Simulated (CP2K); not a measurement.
# CH8OSi3 (SMILES C[SiH]1[SiH2]O[SiH2]1) at GFN1-xTB

What is the vertical ionisation energy of CH8OSi3 at GFN1-xTB? 

Program for the calculation: CP2K 2026.2.

2 further runs of the same task are left out: 1 that didn't finish, 1 set aside as unsound or not needed.

**1. The structure to begin with**

CH8OSi3 has 13 atoms, charge 0, and is taken as a singlet. As SMILES, `C[SiH]1[SiH2]O[SiH2]1`. Geometry: a rough force-field guess.

Bond lengths: C1–Si2 1.766 Å, Si2–Si3 2.252 Å, Si3–O4 1.695 Å, Si2–Si5 2.269 Å, O4–Si5 1.663 Å, C1–H6 1.070 Å, C1–H7 1.122 Å, C1–H8 1.130 Å, Si2–H9 1.528 Å, Si3–H10 1.530 Å, Si3–H11 1.450 Å, Si5–H12 1.521 Å, Si5–H13 1.536 Å. Some angles: C1–Si2–Si3 112.9°, C1–Si2–Si5 115.0°, Si3–Si2–Si5 66.9°, Si2–Si3–O4 93.3°, Si3–O4–Si5 95.8°, Si2–Si5–O4 93.6°, C1–Si2–H9 116.4°, Si3–Si2–H9 119.1°, Si5–Si2–H9 117.2°, Si2–C1–H6 116.3°.

**2. A single-point energy at GFN1-xTB**

The input, mol.inp:

```
&GLOBAL
  PROJECT_NAME mol
  RUN_TYPE ENERGY
  PRINT_LEVEL MEDIUM
&END GLOBAL

&FORCE_EVAL
  METHOD QS
  &DFT
    &QS
      METHOD XTB
      EPS_DEFAULT 1.0E-10
      &XTB
        GFN_TYPE TBLITE
        &TBLITE
          METHOD GFN1
        &END TBLITE
        CHECK_ATOMIC_CHARGES F
      &END XTB
    &END QS
    &POISSON
      PERIODIC NONE
      POISSON_SOLVER ANALYTIC
    &END POISSON
    &SCF
      SCF_GUESS ATOMIC
      EPS_SCF 1.0E-06
      MAX_SCF 150
      ADDED_MOS 2
      &DIAGONALIZATION
        ALGORITHM STANDARD
      &END DIAGONALIZATION
      &MIXING
        METHOD DIRECT_P_MIXING
        ALPHA 0.4
      &END MIXING
      &SMEAR ON
        METHOD FERMI_DIRAC
        ELECTRONIC_TEMPERATURE [K] 300
      &END SMEAR
    &END SCF
    &PRINT
      &MOMENTS
        PERIODIC F
        REFERENCE COM
        MAX_MOMENT 1
      &END MOMENTS
      &MO ON
        ENERGIES T
        OCCUPATION_NUMBERS T
        NDIGITS 6
        &EACH
          QS_SCF 0
        &END EACH
        ADD_LAST NUMERIC
      &END MO
      &HIRSHFELD OFF
      &END HIRSHFELD
    &END PRINT
  &END DFT
  ! atoms, cell and kinds
  &SUBSYS
    &CELL
      ABC 21 20.5 20
      PERIODIC NONE
    &END CELL
    &COORD
      UNIT bohr
      C     -3.7080206    -0.2330032     0.2853486
      Si    -0.6069800    -0.6239876     1.4537663
      Si     2.1359574    -1.9348906    -1.5251980
      O      2.8060543     1.0457744    -2.4848009
      Si     2.1726181     2.4179046     0.2698529
      H     -4.8509270    -1.8993637     0.1999330
      H     -3.7811530     0.6449635    -1.6423610
      H     -4.7982036     1.1782442     1.4583017
      H     -0.3675517    -1.6586126     4.1383112
      H      4.5638776    -3.0568210    -0.4270781
      H      1.0217749    -3.4893793    -3.4871116
      H      4.5589643     2.5443273     1.8653487
      H      0.8921397     4.9990815    -0.0761560
    &END COORD
    &TOPOLOGY
      &CENTER_COORDINATES
      &END CENTER_COORDINATES
    &END TOPOLOGY
  &END SUBSYS
&END FORCE_EVAL
```

Command:

```console
$ OMP_NUM_THREADS=1 cp2k.psmp -i mol.inp > mol.out 2>&1
```

Standard output:

```text
CP2K| version string:                                       CP2K version 2026.2
[...]
 GLOBAL| Method name                                                        CP2K
[...]
 GLOBAL| Run type                                                         ENERGY
[...]
                             - Atoms:                                         13
[...]
                             - Spherical basis functions:                     51
[...]
 Number of electrons:                                                         30
[...]
  *** SCF run converged in    13 steps ***
[...]
  Fermi energy:                                                -0.27863951750138
[...]
 TB_DIPOLE| Moment [Debye]         -1.59708318      -0.58732331       0.96646204
 TB_DIPOLE| Derivative [a.u.]       0.00000000       0.00000000       0.00000000
[...]
 ENERGY| Total FORCE_EVAL ( QS ) energy [hartree]            -16.739450418297395
[...]
```

Run time: 0.28 s. Hardware: 1 thread of Arm Neoverse V1, shared host.

**3. The doublet cation**

The input, run.inp:

```
&GLOBAL
 PROJECT_NAME run
 RUN_TYPE ENERGY
 PRINT_LEVEL MEDIUM
&END GLOBAL
&FORCE_EVAL
 METHOD Quickstep
 &DFT
  CHARGE 1
  MULTIPLICITY 2
  UNRESTRICTED_KOHN_SHAM T
  &QS
   METHOD XTB
   EPS_DEFAULT 1.0E-10
   &XTB
    GFN_TYPE TBLITE
    &TBLITE
     METHOD GFN1
    &END TBLITE
    CHECK_ATOMIC_CHARGES F
   &END XTB
  &END QS
  &POISSON
   PERIODIC NONE
   POISSON_SOLVER ANALYTIC
  &END POISSON
  &SCF
   SCF_GUESS ATOMIC
   EPS_SCF 1.0E-06
   MAX_SCF 150
   ADDED_MOS 4
   &DIAGONALIZATION
    ALGORITHM STANDARD
   &END DIAGONALIZATION
   &MIXING
    METHOD DIRECT_P_MIXING
    ALPHA 0.4
   &END MIXING
   &SMEAR ON
    METHOD FERMI_DIRAC
    ELECTRONIC_TEMPERATURE [K] 300
   &END SMEAR
  &END SCF
  &PRINT
   &MOMENTS
    PERIODIC F
    REFERENCE COM
    MAX_MOMENT 1
   &END MOMENTS
   &MO ON
    ENERGIES T
    OCCUPATION_NUMBERS T
    NDIGITS 6
    &EACH
     QS_SCF 0
    &END EACH
    ADD_LAST NUMERIC
   &END MO
   &HIRSHFELD OFF
   &END HIRSHFELD
  &END PRINT
 &END DFT
 &SUBSYS
  &CELL
   ABC 21 20.5 20
   PERIODIC NONE
  &END CELL
  &COORD
   UNIT bohr
   C     -3.7080206    -0.2330032     0.2853486
   Si    -0.6069800    -0.6239876     1.4537663
   Si     2.1359574    -1.9348906    -1.5251980
   O      2.8060543     1.0457744    -2.4848009
   Si     2.1726181     2.4179046     0.2698529
   H     -4.8509270    -1.8993637     0.1999330
   H     -3.7811530     0.6449635    -1.6423610
   H     -4.7982036     1.1782442     1.4583017
   H     -0.3675517    -1.6586126     4.1383112
   H      4.5638776    -3.0568210    -0.4270781
   H      1.0217749    -3.4893793    -3.4871116
   H      4.5589643     2.5443273     1.8653487
   H      0.8921397     4.9990815    -0.0761560
  &END COORD
  &TOPOLOGY
   &CENTER_COORDINATES
   &END CENTER_COORDINATES
  &END TOPOLOGY
 &END SUBSYS
&END FORCE_EVAL
```

Command:

```console
$ OMP_NUM_THREADS=1 cp2k.psmp -i run.inp -o run.out
```

Standard output:

```text
CP2K| version string:                                       CP2K version 2026.2
[...]
 GLOBAL| Method name                                                        CP2K
[...]
 GLOBAL| Run type                                                         ENERGY
[...]
                             - Atoms:                                         13
[...]
                             - Spherical basis functions:                     51
[...]
 Number of electrons:                                                         15
[...]
  *** SCF run converged in    17 steps ***
[...]
  Fermi energy:                                                -0.53029470685320
[...]
 TB_DIPOLE| Moment [Debye]         -1.92768885      -0.91622054       2.03596327
 TB_DIPOLE| Derivative [a.u.]       0.00000000       0.00000000       0.00000000
[...]
 ENERGY| Total FORCE_EVAL ( QS ) energy [hartree]            -16.295099498864065
[...]
```

Wall time 0.3 s (1 thread of Arm Neoverse V1, shared host).

**4. Summary of results**

At GFN1-xTB:

| quantity | value |
| --- | --- |
| singlet CH8OSi3: total energy | -16.73945 Eh |
| singlet CH8OSi3: dipole moment (from atomic charges alone) | 1.96 D |
| singlet CH8OSi3: HOMO energy | -9.92 eV |
| singlet CH8OSi3: LUMO energy | -6.69 eV |
| singlet CH8OSi3: HOMO–LUMO gap | 3.24 eV |
| doublet cation: total energy | -16.29510 Eh |
| doublet cation: HOMO energy (highest over α and β) | -14.54 eV |
| doublet cation: LUMO energy (lowest over α and β) | -14.32 eV |
| vertical ionisation energy (to the doublet cation) | 12.091 eV |

**Reading.** The vertical ionisation energy comes to 12.09 eV (279 kcal/mol). No empirical shift is applied, and without it xTB methods put this difference several eV too high. The dipole (singlet CH8OSi3) comes from point charges on the atoms alone, without atomic dipoles, so it is partial.
